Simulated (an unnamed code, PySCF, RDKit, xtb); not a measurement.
# C3H8BZn+: a search for the lowest isomer, part 2 of 3

Task: start from the formula C3H8BZn+ (charge +1), draw up candidate structures, narrow them down in stages, and characterise the one that lies lowest at 298.15 K.

xtb, the unnamed code and PySCF; isolated molecules. Earlier steps stand in the parts before.

## Step 7: Are they minima? Harmonic frequencies

The lowest few in one piece go on as finalists (c639a, c799a drop out). Harmonic vibrations at r2SCAN-D4/def2-SVP test each finalist and give the zero-point energy and the thermal terms. The first, c071a:

input.yaml reads:

```yaml
crystal:
  periodic: [false, false, false]
  atoms:
    - symbol: C
      position_ang: [-1.870678, -1.941035, 0.040886]
    - symbol: C
      position_ang: [0.711841, -1.553925, 1.208031]
    - symbol: C
      position_ang: [1.943332, -0.656646, 1.112826]
    - symbol: B
      position_ang: [-0.546709, -1.262415, 0.378740]
    - symbol: Zn
      position_ang: [-0.176464, 0.725029, -0.485059]
    - symbol: H
      position_ang: [-1.984135, -2.890860, 0.592687]
    - symbol: H
      position_ang: [-1.906708, -2.166776, -1.042102]
    - symbol: H
      position_ang: [-2.747240, -1.301776, 0.241098]
    - symbol: H
      position_ang: [0.958784, -2.617128, 0.998434]
    - symbol: H
      position_ang: [0.307446, -1.578912, 2.247140]
    - symbol: H
      position_ang: [2.372931, -0.675833, 0.097690]
    - symbol: H
      position_ang: [1.690601, 0.388495, 1.372295]
    - symbol: H
      position_ang: [2.737645, -0.968000, 1.806373]
basis:
  gaussian: {orbitals: def2-SVP}
total_charge: 1
hamiltonian: {xc: {name: r2SCAN}, dispersion: d4}
scf: {lower_state_search: "off"}
phonons: {}
```

Command:

```
dft run input.yaml --threads 2 --pin off --max-ram 4350MiB --events-out events.jsonl --progress --plain --runs-dir runs
```

Output, cut to the lines that bear on the results:

```text
Warning: RAYON_NUM_THREADS=2 ignored (pool sized by the plan → 2); use --threads N
Functional definition: r2SCAN
  name "r2SCAN"
[...]
1450 factors; their error is unknown
[...]
mean field -52317.57483183 eV, -1922.6354129440 hartree, gradient 5.4e-6 eV, S^2 0.000000; 0 other end points of the search recorded, 0 dependent functions left out
[...]
reference -52317.57484538 eV, -1922.6354134419 hartree; 30, 30 occupied and 97, 97 virtual orbitals, 1450 factors
[...]
Atom 12 at     2.737645    -0.968000     1.806373 Å, force     0.000050     0.000167     0.000145 eV/Å
Dipole moment:    -0.145619     0.010149    -0.066356 e Å
Vibrations: 29.88 89.27 104.38 188.07 197.93 294.16 322.06 430.66 540.03 723.04 792.65 878.05 931.64 980.68 1044.56 1148.94 1220.53 1275.81 1331.39 1367.05 1376.01 1385.62 1398.84 1455.13 1479.12 2963.09 3007.30 3013.36 3022.50 3103.66 3105.77 3128.07 3150.39 cm⁻¹, zero-point energy 2.819378 eV
Checks for a lower state left out: stability, starts, cluster_reference, orbital_swaps, neighbouring_geometries, increment
```

Run time: 4 min. Hardware: 2 threads of Arm Neoverse V1, shared host.

## Step 8: Thermal terms of the finalists

At 298.15 K and 1 atm, ideal gas, rigid rotor and harmonic oscillator:

```
label                      SMILES     spin  point group  lowest mode (cm⁻¹)  zero-point (kcal/mol)  G − E (kcal/mol)
c071a  [CH3][CH2][B]([CH3])[Zn] ‡  singlet           C1                  30                   65.0              43.3
c305a  [CH3][CH2][B]([CH3])[Zn] ‡  singlet           C1                  49                   65.2              43.4
c381b  [CH3][B]([CH3])[CH2][Zn] ‡  singlet           C1                  48                   63.6              42.1
```

Chiral structures get −RT ln 2 for their mirror image.

‡ marks the bonded skeleton alone, with all bonds drawn single: no Lewis structure was assigned that passes a check against the bond lengths.

## Step 9: The final energy

Each finalist gets a single point at CCSD(T)/def2-SVP + MP2/def2-TZVPP - MP2/def2-SVP.

c071a, CCSD(T)/def2-SVP:

input.yaml reads:

```yaml
basis:
  gaussian: {orbitals: def2-SVP}
crystal:
  periodic: [false, false, false]
  atoms:
    - {symbol: C, position_ang: [-1.870678, -1.941035, 0.040886]}
    - {symbol: C, position_ang: [0.711841, -1.553925, 1.208031]}
    - {symbol: C, position_ang: [1.943332, -0.656646, 1.112826]}
    - {symbol: B, position_ang: [-0.546709, -1.262415, 0.378740]}
    - {symbol: Zn, position_ang: [-0.176464, 0.725029, -0.485059]}
    - {symbol: H, position_ang: [-1.984135, -2.890860, 0.592687]}
    - {symbol: H, position_ang: [-1.906708, -2.166776, -1.042102]}
    - {symbol: H, position_ang: [-2.747240, -1.301776, 0.241098]}
    - {symbol: H, position_ang: [0.958784, -2.617128, 0.998434]}
    - {symbol: H, position_ang: [0.307446, -1.578912, 2.247140]}
    - {symbol: H, position_ang: [2.372931, -0.675833, 0.097690]}
    - {symbol: H, position_ang: [1.690601, 0.388495, 1.372295]}
    - {symbol: H, position_ang: [2.737645, -0.968000, 1.806373]}
total_charge: 1
correlation: {method: ccsd_t, frozen_orbitals: {C: 1, B: 1, Zn: 5, H: 0}}
```

Command:

```
dft run input.yaml --threads 2 --pin off --max-ram 4350MiB --events-out events.jsonl --progress --plain --runs-dir runs
```

Output, cut to the lines that bear on the results:

```text
Warning: RAYON_NUM_THREADS=2 ignored (pool sized by the plan → 2); use --threads N
Functional definition: HF
  name "HF"
[...]
1298 factors; integrals over basis functions are off by at most 1.2e-3 eV
[...]
mean field -52249.87974867 eV, -1920.1476645232 hartree, gradient 6.4e-6 eV, S^2 0.000000; 0 other end points of the search recorded, 0 dependent functions left out; unrestricted orbitals would lower it
9 core orbitals not correlated: weight in the atoms' cores, before any rotation towards them, 1.000 or more for the frozen orbitals, at most 0.000 for the correlated occupied ones
reference -52249.87974867 eV, -1920.1476645232 hartree; 21, 21 occupied and 97, 97 virtual orbitals, 1298 factors
second order -23.71524496 eV of doubles, -0.00000000 eV of singles
cycle   1  -23.66492007 eV  change    5.0e-2 eV  update   1.2e-1
[...]
cycle  10  -24.49636633 eV  change   -2.3e-5 eV  update   2.2e-5
perturbative correction -0.81135193 eV, -0.0298166335 hartree
Total energy: -52275.18746693 eV, -1921.0777060150 hartree
```

Wall time 39 s (2 threads of Arm Neoverse V1, shared host); peak memory 0.92 GiB.

## Step 10: c071a at MP2/def2-TZVPP

input.yaml reads:

```yaml
crystal:
  periodic: [false, false, false]
  atoms:
    - symbol: C
      position_ang: [-1.870678, -1.941035, 0.040886]
    - symbol: C
      position_ang: [0.711841, -1.553925, 1.208031]
    - symbol: C
      position_ang: [1.943332, -0.656646, 1.112826]
    - symbol: B
      position_ang: [-0.546709, -1.262415, 0.378740]
    - symbol: Zn
      position_ang: [-0.176464, 0.725029, -0.485059]
    - symbol: H
      position_ang: [-1.984135, -2.890860, 0.592687]
    - symbol: H
      position_ang: [-1.906708, -2.166776, -1.042102]
    - symbol: H
      position_ang: [-2.747240, -1.301776, 0.241098]
    - symbol: H
      position_ang: [0.958784, -2.617128, 0.998434]
    - symbol: H
      position_ang: [0.307446, -1.578912, 2.247140]
    - symbol: H
      position_ang: [2.372931, -0.675833, 0.097690]
    - symbol: H
      position_ang: [1.690601, 0.388495, 1.372295]
    - symbol: H
      position_ang: [2.737645, -0.968000, 1.806373]
basis:
  gaussian:
    orbitals: def2-TZVPP
total_charge: 1
correlation:
  method: mp2
  frozen_orbitals: {C: 1, B: 1, Zn: 5, H: 0}
```

Command:

```
dft run input.yaml --threads 2 --pin off --max-ram 4350MiB --events-out events.jsonl --progress --plain --runs-dir runs
```

Output, cut to the lines that bear on the results:

```text
Warning: RAYON_NUM_THREADS=2 ignored (pool sized by the plan → 2); use --threads N
Functional definition: HF
  name "HF"
[...]
1812 factors; integrals over basis functions are off by at most 1.1e-3 eV
[...]
mean field -52260.65492825 eV, -1920.5436450690 hartree, gradient 2.9e-6 eV, S^2 0.000000; 0 other end points of the search recorded, 0 dependent functions left out; unrestricted orbitals would lower it
[...]
9 core orbitals not correlated: weight in the atoms' cores, before any rotation towards them, 1.000 or more for the frozen orbitals, at most 0.000 for the correlated occupied ones
reference -52260.65492825 eV, -1920.5436450690 hartree; 21, 21 occupied and 270, 270 virtual orbitals, 1812 factors
second order -39.23684514 eV of doubles, -0.00000000 eV of singles
Total energy: -52299.89177339 eV, -1921.9855725324 hartree
```

It took 13 s on 2 threads of Arm Neoverse V1, shared host; peak memory 0.89 GiB.

## Step 11: c305a at CCSD(T)/def2-SVP

input.yaml reads:

```yaml
crystal:
  periodic: [false, false, false]
  atoms:
    - {symbol: C, position_ang: [0.917684, 1.144496, -2.214722]}
    - {symbol: C, position_ang: [0.932008, 1.504845, 0.624504]}
    - {symbol: C, position_ang: [-0.597052, 1.354466, 0.736693]}
    - {symbol: B, position_ang: [1.465582, 1.390852, -0.809808]}
    - {symbol: Zn, position_ang: [3.665407, 1.558435, -0.796182]}
    - {symbol: H, position_ang: [1.384499, 1.723069, -3.026164]}
    - {symbol: H, position_ang: [-0.175936, 1.299336, -2.233358]}
    - {symbol: H, position_ang: [1.101644, 0.076214, -2.453742]}
    - {symbol: H, position_ang: [1.458364, 0.767048, 1.264560]}
    - {symbol: H, position_ang: [1.271444, 2.478659, 1.037501]}
    - {symbol: H, position_ang: [-0.933341, 0.373344, 0.371019]}
    - {symbol: H, position_ang: [-0.903340, 1.443860, 1.788964]}
    - {symbol: H, position_ang: [-1.121756, 2.134911, 0.166717]}
basis:
  gaussian: {orbitals: def2-SVP}
total_charge: 1
correlation: {method: ccsd_t, frozen_orbitals: {C: 1, B: 1, Zn: 5, H: 0}}
```

Command:

```
dft run input.yaml --threads 2 --pin off --max-ram 4350MiB --events-out events.jsonl --progress --plain --runs-dir runs
```

Output, cut to the lines that bear on the results:

```text
Warning: RAYON_NUM_THREADS=2 ignored (pool sized by the plan → 2); use --threads N
Functional definition: HF
  name "HF"
[...]
1296 factors; integrals over basis functions are off by at most 1.3e-3 eV
[...]
mean field -52249.90704791 eV, -1920.1486677517 hartree, gradient 5.8e-6 eV, S^2 0.000000; 0 other end points of the search recorded, 0 dependent functions left out; unrestricted orbitals would lower it
9 core orbitals not correlated: weight in the atoms' cores, before any rotation towards them, 1.000 or more for the frozen orbitals, at most 0.000 for the correlated occupied ones
reference -52249.90704791 eV, -1920.1486677517 hartree; 21, 21 occupied and 97, 97 virtual orbitals, 1296 factors
second order -23.63213330 eV of doubles, -0.00000000 eV of singles
cycle   1  -23.60460660 eV  change    2.8e-2 eV  update   1.2e-1
[...]
cycle  10  -24.43517506 eV  change   -2.2e-5 eV  update   2.2e-5
perturbative correction -0.80201730 eV, -0.0294735922 hartree
Total energy: -52275.14424028 eV, -1921.0761174648 hartree
```

Run time: 40 s. Hardware: 2 threads of Arm Neoverse V1, shared host; peak memory 0.91 GiB.

For c071a, c305a, c381b the log finds that unrestricted Hartree-Fock orbitals lie lower, a sign to watch the closed-shell reference there.

## Step 12: Free energies and the winner

Energies in kcal/mol from c071a; G adds the thermal terms to the CCSD(T)/def2-SVP + MP2/def2-TZVPP - MP2/def2-SVP energy. The columns left of the relaxed level are at the tight-binding geometries.

```
label                      SMILES     spin  GFN2-xTB  HF/STO-3G  r2SCAN-D4/def2-SVP  r2SCAN-D4/def2-SVP, relaxed  HF/def2-SVP  MP2/def2-SVP  CCSD(T)/def2-SVP + MP2/def2-TZVPP - MP2/def2-SVP    G  share at equilibrium     T1
c071a  [CH3][CH2][B]([CH3])[Zn] ‡  singlet       0.0        0.0                 0.0                          0.0          0.0           0.0                                               0.0  0.0                65.7 %  0.011
c305a  [CH3][CH2][B]([CH3])[Zn] ‡  singlet       3.0       -0.2                 1.6                          2.0         -0.6           1.3                                               0.3  0.4                33.3 %  0.011
c381b  [CH3][B]([CH3])[CH2][Zn] ‡  singlet      14.5      -19.0                 3.3                          3.1          4.2           3.5                                               3.7  2.5                 1.0 %  0.013
```

‡ marks the bonded skeleton alone, with all bonds drawn single: no Lewis structure was assigned that passes a check against the bond lengths.

Lowest found: c071a, `[CH3][CH2][B]([CH3])[Zn]` ‡, a singlet of point group C1. Bond lengths: C2–C3 1.527 Å, C1–B4 1.526 Å, C2–B4 1.535 Å, B4–Zn5 2.198 Å, C1–H6 1.104 Å, C1–H7 1.107 Å, C1–H8 1.103 Å, C2–H9 1.111 Å, C2–H10 1.115 Å, C3–H11 1.102 Å, C3–H12 1.106 Å, C3–H13 1.099 Å. Some angles: C3–C2–B4 121.1°, C1–B4–C2 138.3°, C1–B4–Zn5 117.5°, C2–B4–Zn5 104.2°, C2–C3–H11 111.2°, C2–C3–H12 110.9°, C2–C3–H13 112.1°, C3–C2–H9 111.8°, C3–C2–H10 111.3°, B4–C2–H9 105.2°.

```xyz
13

C    -1.8707   -1.9410    0.0409
C     0.7118   -1.5539    1.2080
C     1.9433   -0.6566    1.1128
B    -0.5467   -1.2624    0.3787
Zn   -0.1765    0.7250   -0.4851
H    -1.9841   -2.8909    0.5927
H    -1.9067   -2.1668   -1.0421
H    -2.7472   -1.3018    0.2411
H     0.9588   -2.6171    0.9984
H     0.3074   -1.5789    2.2471
H     2.3729   -0.6758    0.0977
H     1.6906    0.3885    1.3723
H     2.7376   -0.9680    1.8064
```

‡ marks the bonded skeleton alone, with all bonds drawn single: no Lewis structure was assigned that passes a check against the bond lengths.

## Step 13: Density, orbitals and dipole (PBE0/def2-SVPD)

input.yaml reads:

```yaml
crystal:
  periodic: [false, false, false]
  atoms:
    - {symbol: C, position_ang: [-1.870678, -1.941035, 0.040886]}
    - {symbol: C, position_ang: [0.711841, -1.553925, 1.208031]}
    - {symbol: C, position_ang: [1.943332, -0.656646, 1.112826]}
    - {symbol: B, position_ang: [-0.546709, -1.262415, 0.378740]}
    - {symbol: Zn, position_ang: [-0.176464, 0.725029, -0.485059]}
    - {symbol: H, position_ang: [-1.984135, -2.890860, 0.592687]}
    - {symbol: H, position_ang: [-1.906708, -2.166776, -1.042102]}
    - {symbol: H, position_ang: [-2.747240, -1.301776, 0.241098]}
    - {symbol: H, position_ang: [0.958784, -2.617128, 0.998434]}
    - {symbol: H, position_ang: [0.307446, -1.578912, 2.247140]}
    - {symbol: H, position_ang: [2.372931, -0.675833, 0.097690]}
    - {symbol: H, position_ang: [1.690601, 0.388495, 1.372295]}
    - {symbol: H, position_ang: [2.737645, -0.968000, 1.806373]}
basis:
  gaussian: {orbitals: def2-SVPD}
total_charge: 1
hamiltonian: {xc: {name: PBE0}}
output: {forces: true, orbitals: {seedname: orbitals}}
```

Command:

```
dft run input.yaml --threads 2 --pin off --max-ram 4350MiB --events-out events.jsonl --progress --plain --runs-dir runs
```

Output, cut to the lines that bear on the results:

```text
Warning: RAYON_NUM_THREADS=2 ignored (pool sized by the plan → 2); use --threads N
Functional definition: PBE0
  name "PBE0"
[...]
1752 factors; integrals over basis functions are off by at most 1.1e-3 eV
[...]
mean field -52309.34495747 eV, -1922.3329706395 hartree, gradient 5.0e-5 eV, S^2 0.000000; 0 other end points of the search recorded, 0 dependent functions left out
[...]
Atom 8 at     0.958784    -2.617128     0.998434 Å, force    -0.005830     0.083962     0.021999 eV/Å
Atom 9 at     0.307446    -1.578912     2.247140 Å, force     0.045275     0.005273    -0.068465 eV/Å
Atom 10 at     2.372931    -0.675833     0.097690 Å, force    -0.015495    -0.003943     0.065647 eV/Å
Atom 11 at     1.690601     0.388495     1.372295 Å, force     0.027954    -0.058292    -0.019281 eV/Å
Atom 12 at     2.737645    -0.968000     1.806373 Å, force    -0.074373     0.003477    -0.041296 eV/Å
Dipole moment:    -0.135999     0.039039    -0.076668 e Å
```

Run time: 7.8 s. Hardware: 2 threads of Arm Neoverse V1, shared host; peak memory 0.54 GiB.

## Step 14: Frequencies after a tight-binding relaxation (GFN2-xTB)

start.xyz reads:

```xyz
13
c071a
C     -1.870678    -1.941035     0.040886
C      0.711841    -1.553925     1.208031
C      1.943332    -0.656646     1.112826
B     -0.546709    -1.262415     0.378740
Zn    -0.176464     0.725029    -0.485059
H     -1.984135    -2.890860     0.592687
H     -1.906708    -2.166776    -1.042102
H     -2.747240    -1.301776     0.241098
H      0.958784    -2.617128     0.998434
H      0.307446    -1.578912     2.247140
H      2.372931    -0.675833     0.097690
H      1.690601     0.388495     1.372295
H      2.737645    -0.968000     1.806373
```

Command:

```
xtb start.xyz --gfn 2 --ohess tight --chrg 1
```

Output, cut to the lines that bear on the results:

```text
[...]
         ::                     SUMMARY                     ::
         :::::::::::::::::::::::::::::::::::::::::::::::::::::
         :: total energy             -11.836676155684 Eh    ::
         :: gradient norm              0.000113514702 Eh/a0 ::
         :: HOMO-LUMO gap              3.680353271182 eV    ::
         ::.................................................::
         :: SCC energy               -12.016606542088 Eh    ::
         :: -> isotropic ES            0.127665261466 Eh    ::
         :: -> anisotropic ES         -0.011297392986 Eh    ::
         :: -> anisotropic XC          0.006421364168 Eh    ::
         :: -> dispersion             -0.006194278729 Eh    ::
         :: repulsion energy           0.179930386404 Eh    ::
         :: add. restraining           0.000000000000 Eh    ::
         :: total charge               1.000000000000 e     ::
         :::::::::::::::::::::::::::::::::::::::::::::::::::::
[...]
          | TOTAL ENERGY              -11.836676155667 Eh   |
          | TOTAL ENTHALPY            -11.725464804247 Eh   |
          | TOTAL FREE ENERGY         -11.767178227674 Eh   |
          | GRADIENT NORM               0.000113513614 Eh/α |
[...]
```

(Continued in part 3 of 3.)
